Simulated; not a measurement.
# WS: magnetic order and moments, part 2 of 2

Aim, for WS: find which magnetic order is lowest.

DFT r2SCAN+U, scalar-relativistic, plane waves, PAW. The steps go on from the part before.

**3. Relaxation, start: ferromagnetic**

input.yaml

```yaml
crystal:
  lattice:
    - [0.0, 2.7299472644, 2.7299472644]
    - [2.7299472644, 0.0, 2.7299472644]
    - [2.7299472644, 2.7299472644, 0.0]
  atoms:
    - { symbol: W, position: [0.0, 0.0, 0.0], spin: 1.0 }
    - { symbol: S, position: [0.5, 0.5, 0.5] }
basis:
  ecutwfc: 500
kpoints:
  mp_grid: { grid: [14, 14, 14] }
hamiltonian:
  xc: r2scan
  hubbard: { sites: [{ species: W, l: d, u_eff: 6.2 }] }
scf:
  occupations: { method: gaussian, width: 0.1 }
output:
  forces: true
  stress: true
  eigenvalues: true
  populations: true
magnetization:
  spin_polarized: true
relax:
  adjacent_minimum: "off"
  f_tol: 0.01
  max_steps: 60
  cell: { stress_tol: 0.05 }
```

Launch:

```sh
$ dft run input.yaml --threads 1 --pin off --max-ram 2560MiB --backend cpu --events-out ev --progress --plain --runs-dir out
```

The program printed:

```text
Warning: RAYON_NUM_THREADS=1 ignored (pool sized by the plan → 1); use --threads N
W: projections on atomic orbitals take those of the free atom [Kr 4d10 4f14] 5s2 5p6 5d4 6s2, of charge +0.00 (hamiltonian.pseudopotentials.projection_atoms); the dataset's partial waves leave at most 6.5e-5 of an orbital's norm unspanned inside its sphere
S: projections on atomic orbitals take those of the free atom [Ne] 3s2 3p4, of charge +0.00 (hamiltonian.pseudopotentials.projection_atoms); the dataset's partial waves leave at most 1.6e-7 of an orbital's norm unspanned inside its sphere
Engine: dft, x86_64-unknown-linux-gnu
Pseudopotentials: kind: paw
Pseudopotential: W, paw, valence charge 14, recommended cutoff 500 eV (meta_gga), W.paw
Pseudopotential: S, paw, valence charge 6, recommended cutoff 500 eV (meta_gga), S.paw
Functional definition: r2SCAN
  parameter k0 = 0.174
  parameter k1 = 0.065
  parameter a1 = 4.9479
  exchange = r2scan_x(k0 = k0, k1 = k1, a1 = a1)
  correlation = r2scan_c
Crystal: 2 atoms, lattice volume = 40.690 Å³
Basis set: ecut = 500 eV, 1037 PW (Γ), exchange–correlation on 120×120×120 points (64 copies of the dense FFT grid, shifted against one another)
Bands: 15, of which v1, the nominal top of the filled ones, is band 10 counted from 1 (9 counted from 0)
Symmetry: 48 space group operations
Space group: Fm-3m (ITA 225), of the structure as read, at distance tolerance 3.4e-5 Å
Magnetic group: BNS 225.116 (UNI 1618), of the structure as read, at distance tolerance 3.4e-5 Å
k-points: 104 of 2744
Non-local potential: W, projectors of the file, l = 0: 3, l = 1: 2, l = 2: 2, l = 3: 1
Non-local potential: S, projectors of the file, l = 0: 2, l = 1: 2, l = 2: 2
PAW form: soft (Blöchl's): semilocal exchange-correlation on the pseudo side does not see the compensation charge
PAW frozen core: W, regenerated for the run's functional (the file was generated under x = pbe(κ = 0.804, μ = 0.2195149727645171), c = pbe(β = 0.06672455060314922))
PAW frozen core: S, regenerated for the run's functional (the file was generated under x = pbe(κ = 0.804, μ = 0.2195149727645171), c = pbe(β = 0.06672455060314922))
PAW one-centre angular grid: W, 590 points (default); XC on 160 Gauss nodes
PAW one-centre angular grid: S, 302 points (default); XC on 160 Gauss nodes
Initial density: superposition of atomic densities (chi_scale 0.1, normalization cell)
Starting moments: Σ|m| = 1 μB on 1 of 2 sites
Initial wavefunctions: pseudopotential atomic-orbital guess
Functional: x = r2scan, c = r2scan; τ floored in thin density (d = 2e-4 eV/Å³)
iter 1 solved again at ethr=1.84e-3 eV; its pass at ethr=3.10e-3 eV (dr2=3.69e-1 eV) is discarded
SCF iter   1: F=—  HF=-11293.178347 eV  |F-HF|=—  |Δ(HF+E_count)|=         —  Δρ=4.61e-2 (↑3.90e-2 ↓4.61e-2)  dr2=3.71e-1  dr2_τ=8.44e-2  dr2_m=5.92e-1  M=2.747 μB ∫|m|=2.748 μB  β_m=1.00  ethr=1.84e-3  ⟨swp⟩=1.0  Hψ=22297  notcnv=0
preconditioner: auto → Kerker (q_TF=auto, 2.424 Å⁻¹)  [metal: Δε(μ)=0.007 eV  Ē_g=8.680 eV  σ=0.100 eV  W_gap=0.04  n_scr=14 (ndim 8)  ℏωp=20.2 eV  f_vac=0.000  D(μ)=2.33/eV (n_scr^D=14)]
spin=Collinear: Kerker preconditioning applied to the charge; magnetization (m = ρ↑ − ρ↓) channel mixes plain (no charge-response kernel on spin).
SCF iter   2: F=—  HF=-11295.306666 eV  |F-HF|=—  |Δ(HF+E_count)|=    2.13e0  Δρ=2.86e-2 (↑2.86e-2 ↓2.44e-2)  dr2=1.64e-1  dr2_τ=3.07e-2  dr2_m=2.07e-1  M=3.693 μB ∫|m|=3.714 μB  β_m=1.00  ethr=1.84e-3  ⟨swp⟩=2.2  Hψ=5675  notcnv=0  κ⁻¹=1.0e0(r=1)
SCF iter   3: F=—  HF=-11296.587355 eV  |F-HF|=—  |Δ(HF+E_count)|=    1.28e0  Δρ=1.29e-2 (↑1.29e-2 ↓1.12e-2)  dr2=1.33e-1  dr2_τ=3.51e-3  dr2_m=2.12e-2  M=3.968 μB ∫|m|=4.033 μB  β_m=1.00  ethr=8.22e-4  ⟨swp⟩=2.8  Hψ=7398  notcnv=0  defer=72  κ⁻¹=2.7e-2(r=2)
SCF iter   4: F=—  HF=-11297.236298 eV  |F-HF|=—  |Δ(HF+E_count)|=   6.49e-1  Δρ=4.59e-3 (↑4.51e-3 ↓4.59e-3)  dr2=2.64e-2  dr2_τ=4.07e-4  dr2_m=2.40e-3  M=4.000 μB ∫|m|=4.137 μB  β_m=1.00  ethr=6.64e-4  ⟨swp⟩=2.4  Hψ=5759  notcnv=0  defer=73  κ⁻¹=1.5e-2(r=3)
SCF iter   5: F=—  HF=-11297.571646 eV  |F-HF|=—  |Δ(HF+E_count)|=   3.35e-1  Δρ=2.63e-3 (↑2.63e-3 ↓1.63e-3)  dr2=3.55e-3  dr2_τ=1.36e-4  dr2_m=8.89e-4  M=4.000 μB ∫|m|=4.194 μB  β_m=1.00  ethr=1.32e-4  ⟨swp⟩=2.3  Hψ=5909  notcnv=0  defer=74  κ⁻¹=6.4e-4(r=4)
SCF iter   6: F=—  HF=-11297.747481 eV  |F-HF|=—  |Δ(HF+E_count)|=   1.76e-1  Δρ=1.15e-3 (↑9.43e-4 ↓1.15e-3)  dr2=1.20e-4  dr2_τ=3.02e-5  dr2_m=3.62e-4  M=4.000 μB ∫|m|=4.234 μB  β_m=1.00  ethr=1.78e-5  ⟨swp⟩=2.5  Hψ=6123  notcnv=0  defer=74
Mixer restart at iter 6: flushing history
spin-set hold released at iteration 6 (site moments contracting): the magnetisation degrees of freedom join the quasi-Newton model from the next iteration; the mixer history was flushed
SCF iter   7: F=—  HF=-11297.837607 eV  |F-HF|=—  |Δ(HF+E_count)|=   9.01e-2  Δρ=1.12e-3 (↑1.12e-3 ↓7.00e-4)  dr2=4.92e-4  dr2_τ=3.20e-5  dr2_m=2.56e-4  M=4.000 μB ∫|m|=4.265 μB  β_m=1.00  ethr=5.98e-7  ⟨swp⟩=3.0  Hψ=5829  notcnv=0  defer=75  κ⁻¹=1.0e0(r=1)
SCF iter   8: F=—  HF=-11297.937853 eV  |F-HF|=—  |Δ(HF+E_count)|=   1.00e-1  Δρ=1.15e-3 (↑1.15e-3 ↓1.07e-3)  dr2=3.18e-3  dr2_τ=5.90e-6  dr2_m=2.27e-6  M=4.000 μB ∫|m|=4.343 μB  β_m=1.00  ethr=5.98e-7  ⟨swp⟩=3.7  Hψ=7535  notcnv=0  defer=75  κ⁻¹=1.4e-3(r=2)
Mixer restart at iter 8: flushing history
SCF iter   9: F=—  HF=-11297.570125 eV  |F-HF|=—  |Δ(HF+E_count)|=         —  Δρ=1.47e-3 (↑1.47e-3 ↓5.13e-4)  dr2=1.88e-3  dr2_τ=1.91e-5  dr2_m=1.78e-4  M=4.000 μB ∫|m|=4.372 μB  β_m=1.00  ethr=5.98e-7  ⟨swp⟩=2.8  Hψ=6622  notcnv=0  defer=75
Mixer restart at iter 9: flushing history
SCF iter  10: F=—  HF=-11297.939052 eV  |F-HF|=—  |Δ(HF+E_count)|=   3.69e-1  Δρ=6.02e-4 (↑6.02e-4 ↓3.77e-4)  dr2=2.04e-4  dr2_τ=2.83e-5  dr2_m=5.26e-5  M=4.000 μB ∫|m|=4.361 μB  β_m=1.00  ethr=2.50e-4  ⟨swp⟩=1.1  Hψ=3942  notcnv=0  defer=80
SCF iter  11: F=—  HF=-11297.939156 eV  |F-HF|=—  |Δ(HF+E_count)|=   1.04e-4  Δρ=3.12e-4 (↑3.12e-4 ↓2.04e-4)  dr2=1.24e-4  dr2_τ=1.12e-6  dr2_m=2.60e-6  M=4.000 μB ∫|m|=4.358 μB  β_m=1.00  ethr=1.02e-6  ⟨swp⟩=2.1  Hψ=4629  notcnv=0  defer=80  κ⁻¹=1.0e0(r=1)
SCF iter  12: F=—  HF=-11297.939206 eV  |F-HF|=—  |Δ(HF+E_count)|=   4.99e-5  Δρ=1.55e-4 (↑1.38e-4 ↓1.55e-4)  dr2=4.62e-5  dr2_τ=2.53e-7  dr2_m=1.43e-7  M=4.000 μB ∫|m|=4.356 μB  β_m=1.00  ethr=6.22e-7  ⟨swp⟩=1.5  Hψ=3334  notcnv=0  defer=80  κ⁻¹=1.7e-1(r=2)
SCF iter  13: F=—  HF=-11297.939234 eV  |F-HF|=—  |Δ(HF+E_count)|=   2.77e-5  Δρ=5.35e-5 (↑4.96e-5 ↓5.35e-5)  dr2=1.77e-6  dr2_τ=7.65e-8  dr2_m=6.81e-8  M=4.000 μB ∫|m|=4.354 μB  β_m=1.00  ethr=2.31e-7  ⟨swp⟩=2.3  Hψ=4553  notcnv=0  defer=80  κ⁻¹=6.4e-3(r=3)
SCF iter  14: F=—  HF=-11297.939234 eV  |F-HF|=—  |Δ(HF+E_count)|=         —  Δρ=5.22e-5 (↑5.22e-5 ↓3.23e-5)  dr2=2.30e-6  dr2_τ=3.35e-8  dr2_m=8.71e-8  M=4.000 μB ∫|m|=4.354 μB  β_m=1.00  ethr=8.86e-9  ⟨swp⟩=1.6  Hψ=3438  notcnv=0  defer=80
Mixer restart at iter 14: flushing history
SCF iter  15: F=—  HF=-11297.663353 eV  |F-HF|=—  |Δ(HF+E_count)|=         —  Δρ=7.55e-3 (↑7.55e-3 ↓1.25e-5)  dr2=3.42e-2  dr2_τ=1.11e-3  dr2_m=5.32e-3  M=4.000 μB ∫|m|=4.468 μB  ethr=2.50e-4  ⟨swp⟩=1.5  Hψ=3740  notcnv=0  defer=80
Mixer restart at iter 15: flushing history
SCF iter  16: F=—  HF=-11297.939234 eV  |F-HF|=—  |Δ(HF+E_count)|=         —  Δρ=3.46e-5 (↑3.46e-5 ↓3.22e-5)  dr2=9.19e-7  dr2_τ=2.45e-8  dr2_m=2.70e-9  M=4.000 μB ∫|m|=4.354 μB  β_m=1.00  ethr=8.86e-9  ⟨swp⟩=4.1  Hψ=11699  notcnv=0  defer=62
SCF iter  17: F=—  HF=-11297.939234 eV  |F-HF|=—  |Δ(HF+E_count)|=   1.66e-7  Δρ=2.62e-5 (↑2.62e-5 ↓2.54e-5)  dr2=5.97e-7  dr2_τ=1.40e-8  dr2_m=2.62e-10  M=4.000 μB ∫|m|=4.354 μB  β_m=1.00  ethr=4.60e-9  ⟨swp⟩=1.0  Hψ=4784  notcnv=0  defer=62  κ⁻¹=1.0e0(r=1)
SCF iter  18: F=-11297.939235 eV  HF=-11297.939235 eV  |F-HF|=2.06e-8  |Δ(HF+E_count)|=   3.83e-7  Δρ=4.72e-6 (↑4.72e-6 ↓4.70e-6)  dr2=2.97e-8  dr2_τ=4.89e-10  dr2_m=4.31e-10  M=4.000 μB ∫|m|=4.354 μB  ethr=5.00e-10  ⟨swp⟩=4.2  Hψ=13074  notcnv=0
SCF 1 converged in 18 iterations: F = -11297.939235 eV  dr2 = 2.97e-8
relax step   1: F+E_penalty+E_count = -11297.93923483 eV  Δ(F+E_penalty+E_count) = +0.000e0 eV  max|allowed force component| = 4.832e-30 eV/Å  Δτ_max = 0.0000 Å  P = -0.001 GPa  Ω = 40.690 Å³  (18 SCF iters, dr2 threshold 1.00e-7 eV, accepted)
Initial density: handed on by an earlier stage of this run
Starting moments: Σ|m| = 1 μB on 1 of 2 sites; this step starts from the density that it was given
Initial wavefunctions: pseudopotential atomic-orbital guess (no wavefunctions were taken with the density)
iter 1 solved again at ethr=4.47e-9 eV; its pass at ethr=3.10e-3 eV (dr2=8.93e-7 eV) is discarded
SCF iter   1: F=—  HF=-11297.939235 eV  |F-HF|=—  |Δ(HF+E_count)|=         —  Δρ=4.72e-6 (↑4.72e-6 ↓4.70e-6)  dr2=2.96e-8  dr2_τ=4.89e-10  dr2_m=4.16e-10  M=4.000 μB ∫|m|=4.354 μB  β_m=1.00  ethr=4.47e-9  ⟨swp⟩=3.8  Hψ=28115  notcnv=0
preconditioner: auto → Kerker (q_TF=auto, 2.424 Å⁻¹)  [metal: Δε(μ)=0.030 eV  Ē_g=11.021 eV  σ=0.100 eV  W_gap=0.16  n_scr=14 (ndim 8)  ℏωp=20.2 eV  f_vac=0.000  D(μ)=0.41/eV (n_scr^D=0)]
spin=Collinear: Kerker preconditioning applied to the charge; magnetization (m = ρ↑ − ρ↓) channel mixes plain (no charge-response kernel on spin).
SCF iter   2: F=—  HF=-11297.939235 eV  |F-HF|=—  |Δ(HF+E_count)|=   5.24e-8  Δρ=3.47e-6 (↑3.47e-6 ↓3.43e-6)  dr2=1.74e-8  dr2_τ=2.20e-10  dr2_m=4.44e-11  M=4.000 μB ∫|m|=4.354 μB  β_m=1.00  ethr=1.48e-10  ⟨swp⟩=2.0  Hψ=3656  notcnv=0  κ⁻¹=1.0e0(r=1)
SCF iter   3: F=—  HF=-11297.939235 eV  |F-HF|=—  |Δ(HF+E_count)|=   5.05e-9  Δρ=1.63e-6 (↑1.51e-6 ↓1.63e-6)  dr2=4.80e-9  dr2_τ=3.36e-11  dr2_m=2.89e-11  M=4.000 μB ∫|m|=4.354 μB  β_m=1.00  ethr=8.68e-11  ⟨swp⟩=2.8  Hψ=5262  notcnv=0  κ⁻¹=2.3e-2(r=2)
SCF iter   4: F=—  HF=-11297.939235 eV  |F-HF|=—  |Δ(HF+E_count)|=   2.04e-9  Δρ=6.55e-7 (↑6.44e-7 ↓6.55e-7)  dr2=5.01e-10  dr2_τ=2.20e-11  dr2_m=1.45e-11  M=4.000 μB ∫|m|=4.354 μB  β_m=1.00  ethr=2.40e-11  ⟨swp⟩=2.0  Hψ=4257  notcnv=0  κ⁻¹=3.2e-3(r=3)
SCF iter   5: F=—  HF=-11297.939235 eV  |F-HF|=—  |Δ(HF+E_count)|=  2.64e-10  Δρ=3.95e-7 (↑3.35e-7 ↓3.95e-7)  dr2=8.70e-11  dr2_τ=6.04e-12  dr2_m=2.85e-12  M=4.000 μB ∫|m|=4.354 μB  β_m=1.00  ethr=2.51e-12  ⟨swp⟩=2.4  Hψ=4338  notcnv=0  κ⁻¹=3.0e-3(r=4)
SCF iter   6: F=—  HF=-11297.939235 eV  |F-HF|=—  |Δ(HF+E_count)|=  1.15e-10  Δρ=1.99e-7 (↑1.99e-7 ↓1.75e-7)  dr2=2.16e-11  dr2_τ=1.84e-12  dr2_m=5.60e-13  M=4.000 μB ∫|m|=4.354 μB  β_m=1.00  ethr=1.00e-12  ⟨swp⟩=2.8  Hψ=5259  notcnv=0  κ⁻¹=2.6e-4(r=5)
SCF iter   7: F=-11297.939235 eV  HF=-11297.939235 eV  |F-HF|=0.00e0  |Δ(HF+E_count)|=  5.46e-12  Δρ=7.99e-8 (↑7.99e-8 ↓5.19e-8)  dr2=1.91e-12  dr2_τ=1.89e-13  dr2_m=3.15e-13  M=4.000 μB ∫|m|=4.354 μB  ethr=1.00e-12  ⟨swp⟩=5.5  Hψ=11516  notcnv=0
SCF 2 converged in 7 iterations: F = -11297.939235 eV  dr2 = 1.91e-12
relax step   2: F+E_penalty+E_count = -11297.93923484 eV  Δ(F+E_penalty+E_count) = -8.988e-9 eV  max|allowed force component| = 1.578e-30 eV/Å  Δτ_max = 0.0000 Å  P = -0.001 GPa  Ω = 40.690 Å³  stress off target by 7.44e-4 GPa  SCF on the basis re-selected at this cell (its energy is not comparable with the rows above)  (7 SCF iters)
basis re-selected at this cell: Δ(F+E_penalty+E_count) = -8.988e-9 eV, ΔP = +0.000 GPa vs the last step (what re-selecting the basis moved, of the pressure what is left beyond the Pulay correction that the steps carried, after the strain that the cell walked since its last selection, with what the two solves' SCF thresholds leave and, on support functions, any second-order correction that the steps lacked; it is no measure of the basis error at this ecutwfc). This SCF's stress stands 7.44e-4 GPa from its target on what of the cell is left free (relax.cell.stress_tol is 5.00e-2 GPa) and its largest allowed force component is 1.58e-30 eV/Å (relax.f_tol is 1.00e-2 eV/Å): within both
SCF converged after 7 iterations
Stability not checked: this state was not tested for a lower state beside it, because the mixer in use, unlike msr1, does not test its closes by its own steps (another_mixer; see scf.mixing.algorithm and scf.lower_state_search)
Magnetization: 4.0000 μB (12.0000 up, 8.0000 down)
Absolute magnetization: 4.3544 μB (∫|ρ↑−ρ↓|, with the PAW one-centre terms)
Spin contamination: 0.1315 ħ² per cell (⟨S²⟩ above its minimum at these occupations)
Per-site moments (μB) at R_I (Å): [(3.0084363818921767, 1.1261032465649998), (-0.1420085145609018, 1.1261032465649998)]
Free energy (F): -11297.939235 eV
Harris-Foulkes:  -11297.939235 eV  (|F-HF|=0.00e0)
Internal energy: -11297.937171 eV  (E = F + TS)
E sigma→0 (E₀):  -11297.938203 eV
Entropy (-TS):   -0.002064 eV (-1.032 meV/atom)
Fermi energy:    12.344594 eV
--- Per-component energies (eV) ---
  E_band       = -214.140314
  E_kinetic    = 560.328862
  E_local      = -1089.226438  (includes V_loc(G=0)·N_el)
  E_nonlocal   = 34.895128
  E_hartree    = 383.321795
  E_xc         = -339.711872
  E_vxc        = -354.529794  (∫ρ·V_xc dr)
  E_hubbard    = 2.359305  (on-site DFT+U / exact-exchange correction)
  E_vhub       = -9.766858  (the Hubbard potential's part of the band-sum identity)
  E_paw        = -9205.131666  (= ΣΔE_a)
  E_vpaw       = -141.366103  (= ΣTr[D̂ρ^β])
  E_aug_tail   = -0.000045  (compensation charges beyond the density's cutoff)
  E_vtau       = 18.881342  (kinetic-family band-sum trace: ∫τ·v_τ [+ j·A + Jᵃ·Aᵃ] dr)
  E_ewald      = -1644.074525
  E_core_change = -0.697716  (= ΣΔE_core)
  E_smearing   = -0.002064  (= −TS)
  E_closure    = -0.000000  (closes the sum)
  Σ components = -11297.939235   (vs F -11297.939235, Δ=0.00e0)
--- Forces (eV/Å), atoms counted from 1 ---
  atom   1  W      0.00000000    -0.00000000    -0.00000000
  atom   2  S      0.00000000    -0.00000000    -0.00000000
  max |Σ_I F_I| component: 5.26e-30 eV/Å
--- Stress (GPa, compression-positive) ---
       -0.000744       0.000000       0.000000
       -0.000000      -0.000744      -0.000000
        0.000000       0.000000      -0.000744
  P = ⅓ Tr σ = -0.0007 GPa (-0.007 kbar)
--- Band table (eV; the first three rows and the last of 208) ---
  k-point 0 ↑: bands = ["-64.1103", "-28.1401", "-28.1401", "-28.1401", "-3.2228", "6.7820", "6.7820", "6.7820", "9.3726", "9.3726", "9.4536", "9.4536", "9.4536", "12.2416", "20.9471"]
  k-point 1 ↑: bands = ["-64.1102", "-28.1429", "-28.1405", "-28.1405", "-3.1680", "6.6518", "6.8011", "6.8011", "8.6837", "8.6837", "9.1906", "10.2724", "10.2724", "12.6946", "20.9685"]
  k-point 2 ↑: bands = ["-64.1102", "-28.1504", "-28.1415", "-28.1415", "-3.0095", "6.2276", "6.8086", "6.8086", "8.1676", "8.1676", "8.8278", "11.2173", "11.2173", "13.6543", "20.5888"]
  k-point 103 ↓: bands = ["-62.3473", "-25.5946", "-25.5892", "-25.5803", "-1.8023", "7.0689", "7.4026", "7.4430", "15.4090", "15.9537", "17.0875", "17.3213", "18.9080", "19.6376", "21.2418"]
Occupation matrices written to <dir>
--- Relaxed structure (1 steps of the walk, 1 accepted, 1 SCFs on fresh bases) ---
  F+E_penalty+E_count = -11297.93923484 eV   max|allowed force component| = 1.578e-30 eV/Å   (the final SCF, on the basis selected at the relaxed cell)
  cell:  # Å, volume = 40.6905 Å³
    - [0.0, 2.7299472644, 2.7299472644]
    - [2.7299472644, 0.0, 2.7299472644]
    - [2.7299472644, 2.7299472644, 0.0]
  atoms:
    - { symbol: W, position: [0.0, 0.0, 0.0] }
    - { symbol: S, position: [0.5, 0.5, 0.5] }
--- Löwdin populations: 2 sites ---
  site symbol       q [e]    m [muB]
     0      W     13.3243     4.2308
     1      S      6.5664    -0.2994
  spilling = 0.005466 (of n_electrons = 20.000000)
```

Wall time 84 s (1 thread of Intel Xeon at 2.50GHz (Skylake/Cascade Lake), shared host); peak memory 0.69 GiB.

Relaxation path:

```csv
step,energy from step 1 (eV/cell),largest force component (eV/Å),pressure (GPa),volume (Å³)
1,0.0000,0.0000,0.00,40.69
2,0.0000,0.0000,0.00,40.69
```

Step 1 is the start. Step 2 repeats the geometry before it on a plane-wave basis chosen anew for that cell, so its energy need not be comparable with the rows above.

Lengths and angles in the start's conventional setting:

|  | before | after | change |
| --- | --- | --- | --- |
| a (Å) | 5.460 | 5.460 | 0.0 % |
| b (Å) | 5.460 | 5.460 | 0.0 % |
| c (Å) | 5.460 | 5.460 | 0.0 % |
| volume (Å³/atom) | 20.35 | 20.35 | 0.0 % |
| shortest distance (Å) | 2.730 | 2.730 | 0.0 % |
| space group (0.01 Å) | Fm-3m | Fm-3m | same |

The run keeps the 48 symmetry operations of the start, so it could not have lowered the symmetry.

Read-out: -5648.9691 eV/atom at zero smearing, volume 20.35 Å³/atom and no gap on the mesh. Site moments in spheres: W +3.01, S -0.14 μB; cell moment 4.00 μB. The log warns that the count of filled bands differs between k-points.

**4. The magnetic starts in order of energy after relaxing**

Each order was relaxed in cell and atoms. Energies are extrapolated to zero smearing. Site moments are spin moments in atom-centred spheres that scale with the neighbour distance.

```
        start                    ends  energy above the lowest (meV/atom)  site moments (μB)  gap on the mesh (eV)  volume (Å³/atom)  CPU time
ferromagnetic           ferromagnetic                                0.00   W +3.01, S -0.14                 metal             20.35      84 s
      no spin  non-magnetic (imposed)                                1755               none                 metal             16.35   1.9 min
```

**5. Results**

What follows sums up all 2 parts.

| quantity | value |
| --- | --- |
| lowest state after relaxing | ferromagnetic; moments W +3.01, S -0.14 μB; metal |

Lowest after relaxing: the ferromagnetic state (site moments W +3.01, S -0.14 μB); the best non-magnetic state lies 1755 meV/atom higher. Only the few starts in the table were relaxed. The magnetic cell is +24.5 % in volume against the non-magnetic one. The states are those that the runs reached from these starts; a lower one can exist. The magnetic state reached may not be the lowest one. Spin-orbit coupling is left out for W.
